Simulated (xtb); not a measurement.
**GFN1-xTB run of C4H9As (SMILES C=CCC[AsH2])**

Aim: the electronic atomisation energy of C4H9As at GFN1-xTB, from 4 runs. 

Program for the calculation: xtb 6.7.1.

7 further runs of the same task are left out: 7 set aside as unsound or not needed.

### Step 1. The structure to begin with

C4H9As: 14 atoms, total charge 0, spin state singlet. As SMILES, `C=CCC[AsH2]`. Geometry: a GFN2-xTB relaxation, a rough one for these elements and not checked as a minimum. This is one conformer, not always the lowest.

Bond lengths: C1–C2 1.321 Å, C2–C3 1.495 Å, C3–C4 1.531 Å, C4–As5 1.991 Å, C1–H6 1.077 Å, C1–H7 1.079 Å, C2–H8 1.083 Å, C3–H9 1.094 Å, C3–H10 1.095 Å, C4–H11 1.095 Å, C4–H12 1.092 Å, As5–H13 1.504 Å, As5–H14 1.500 Å. Some angles: C1–C2–C3 123.7°, C2–C3–C4 110.3°, C3–C4–As5 111.6°, C1–C2–H8 120.6°, C3–C2–H8 115.6°, C2–C1–H6 122.2°, C2–C1–H7 121.3°, C2–C3–H9 109.4°, C2–C3–H10 109.8°, C4–C3–H9 109.2°.

### Step 2. Energy and forces at GFN1-xTB

geom.xyz

```xyz
14

C     -1.41582000     1.52260000     0.10153000
C     -0.96498000     0.45975000     0.74306000
C      0.48376000     0.20155000     1.00631000
C      1.00287000    -0.90529000     0.08467000
As     0.81930000    -0.40665000    -1.83366000
H     -2.46412000     1.67242000    -0.09478000
H     -0.74714000     2.29951000    -0.23697000
H     -1.64745000    -0.31013000     1.08147000
H      1.05515000     1.11681000     0.82639000
H      0.62450000    -0.09323000     2.05096000
H      2.06569000    -1.07381000     0.28621000
H      0.47534000    -1.84125000     0.28162000
H      1.30386000    -1.74381000    -2.32264000
H     -0.59097000    -0.89849000    -1.97416000
```

On the command line:

```bash
$ xtb geom.xyz --grad --gfn1 > xtb.out 2> xtb.err
```

Standard output:

```text
* xtb version 6.7.1
[...]
          :  # basis functions                  44          :
[...]
          :  # electrons                        30          :
[...]
          :  Hamiltonian                  GFN1-xTB          :
[...]
          :  net charge                          0          :
          :  unpaired electrons                  0          :
[...]
   *** convergence criteria satisfied after 11 iterations ***
[...]
         ::                     SUMMARY                     ::
         :::::::::::::::::::::::::::::::::::::::::::::::::::::
         :: total energy             -15.635112193388 Eh    ::
         :: gradient norm              0.009609946342 Eh/a0 ::
         :: HOMO-LUMO gap              4.844532067748 eV    ::
         ::.................................................::
         :: SCC energy               -15.840910746563 Eh    ::
         :: -> electrostatic           0.002403556481 Eh    ::
         :: repulsion energy           0.211378747605 Eh    ::
         :: dispersion energy         -0.005580194430 Eh    ::
         :: halogen bond corr.         0.000000000000 Eh    ::
         :: add. restraining           0.000000000000 Eh    ::
         :: total charge              -0.000000000000 e     ::
         :::::::::::::::::::::::::::::::::::::::::::::::::::::
[...]
        15        2.0000           -0.4158641             -11.3162 (HOMO)
        16                         -0.2378308              -6.4717 (LUMO)
[...]
          | TOTAL ENERGY              -15.635112193388 Eh   |
          | GRADIENT NORM               0.009609946342 Eh/α |
          | HOMO-LUMO GAP               4.844532067748 eV   |
           -------------------------------------------------
[...]
```

Standard error:

```text
normal termination of xtb
```

It took 0.072 s on 1 thread of AMD EPYC 7R13 (Zen 3), shared host.

### Step 3. The As atom: a single-point energy at GFN1-xTB

struc.xyz

```xyz
1

As     0.00000     0.00000     0.00000
```

Run the same way, it converges to -2.19940 Eh (log not shown).

### Step 4. The C atom: the energy at GFN1-xTB

in.coord

```
$coord angs
     0.0000000     0.0000000     0.0000000  C
$end
```

Run the same way, it converges to -1.73932 Eh (log not shown).

### Step 5. The H atom: the energy at GFN1-xTB

xtb.inp

```
$chrg 0
$spin 1
$end
```

coord

```
$coord angs
     0.0000000     0.0000000     0.0000000  H
$end
```

On the command line:

```bash
$ xtb coord --sp --input xtb.inp --gfn 1 | tee run.log
```

Standard output:

```text
* xtb version 6.7.1
[...]
          :  # basis functions                   2          :
[...]
          :  # electrons                         1          :
[...]
          :  Hamiltonian                  GFN1-xTB          :
[...]
          :  net charge                          0          :
          :  unpaired electrons                  1          :
[...]
   *** convergence criteria satisfied after 3 iterations ***
[...]
         ::                     SUMMARY                     ::
         :::::::::::::::::::::::::::::::::::::::::::::::::::::
         :: total energy              -0.401429474462 Eh    ::
         :: gradient norm              0.000000000000 Eh/a0 ::
         :: HOMO-LUMO gap              8.751550000000 eV    ::
         ::.................................................::
         :: SCC energy                -0.401429474462 Eh    ::
         :: -> electrostatic           0.000000000000 Eh    ::
         :: repulsion energy           0.000000000000 Eh    ::
         :: dispersion energy          0.000000000000 Eh    ::
         :: halogen bond corr.         0.000000000000 Eh    ::
         :: add. restraining           0.000000000000 Eh    ::
         :: total charge               0.000000000000 e     ::
         :::::::::::::::::::::::::::::::::::::::::::::::::::::
[...]
         1        1.0000           -0.4014295             -10.9235 (HOMO)
         2                         -0.0798159              -2.1719 (LUMO)
[...]
          | TOTAL ENERGY               -0.401429474462 Eh   |
          | GRADIENT NORM               0.000000000000 Eh/α |
          | HOMO-LUMO GAP               8.751550000000 eV   |
           -------------------------------------------------
[...]
```

Standard error:

```text
normal termination of xtb
```

Run time: 0.048 s. Hardware: 1 thread of AMD EPYC 7R13 (Zen 3), shared host.

### Step 6. Summary of results

Level: GFN1-xTB.

| quantity | value |
| --- | --- |
| molecule: total energy | -15.63511 Eh |
| molecule: dipole moment | 1.38 D |
| molecule: HOMO energy | -11.32 eV |
| molecule: LUMO energy | -6.47 eV |
| molecule: HOMO–LUMO gap | 4.84 eV |
| molecule: dispersion energy | -14.65 kJ/mol |
| molecule: largest force on an atom | 0.188 eV/Å |
| As atom: total energy | -2.19940 Eh |
| As atom: dipole moment | 0.00 D |
| As atom: HOMO energy (partly filled) | -8.27 eV |
| As atom: LUMO energy | -1.25 eV |
| C atom: total energy | -1.73932 Eh |
| C atom: dipole moment | 0.00 D |
| C atom: HOMO energy (partly filled) | -10.05 eV |
| C atom: LUMO energy | -10.05 eV |
| H atom: total energy | -0.40143 Eh |
| H atom: dipole moment | 0.00 D |
| H atom: HOMO energy (partly filled) | -10.92 eV |
| electronic atomisation energy | 77.976 eV |

In words: The method runs without spin polarisation, so open shells lack the exchange term that lowers high spin: such energies come out too high. Taking the molecule apart into free atoms costs 77.98 eV (1798 kcal/mol), before zero-point energy and without spin-orbit coupling. Tight-binding and semi-empirical models aren't fitted to free atoms, so this value can be far from the true one. Mulliken charges (molecule) run from -0.10 on C4 to +0.09 on As5.
